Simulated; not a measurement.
RaF2:

```
Ra F
1.0
     0.00000    3.18400    3.18400
     3.18400    0.00000    3.18400
     3.18400    3.18400    0.00000
Ra F
1 2
Direct
  0.00000 0.00000 0.00000
  0.75000 0.75000 0.75000
  0.25000 0.25000 0.25000
```

Program: an electronic-structure code. Alike in all runs: cell as given; basis error allowed 0.002 eV/atom. Hardware: 2 threads of Intel(R) Xeon(R) 6975P-C (Granite Rapids), with other jobs on the host.

Problem. Order these runs on this cell by their wall time, lowest first.
A. task band structure; level PBEsol; potentials or basis all-electron LAPW, relativistic spinors; spin SOC, no magnetisation; k mesh 5 × 5 × 5; cutoff (eV) 199; smearing fermi-dirac 0.05 eV; mesh quality not flagged
B. task single point; level PBE; potentials or basis all-electron LAPW, scalar-relativistic; spin off; k mesh 4 × 4 × 4; cutoff (eV) 196; smearing fermi-dirac 0.03 eV; mesh quality coarse
C. task band structure; level PBEsol; potentials or basis all-electron LAPW, scalar-relativistic; spin off; k mesh 5 × 5 × 5; cutoff (eV) 196; smearing fermi-dirac 0.05 eV; mesh quality not flagged

Solution. B (1.4 s), C (4.2 s), A (26 s).

Caveats: some runs use coarse meshes.

Not every run made on this cell is shown here.
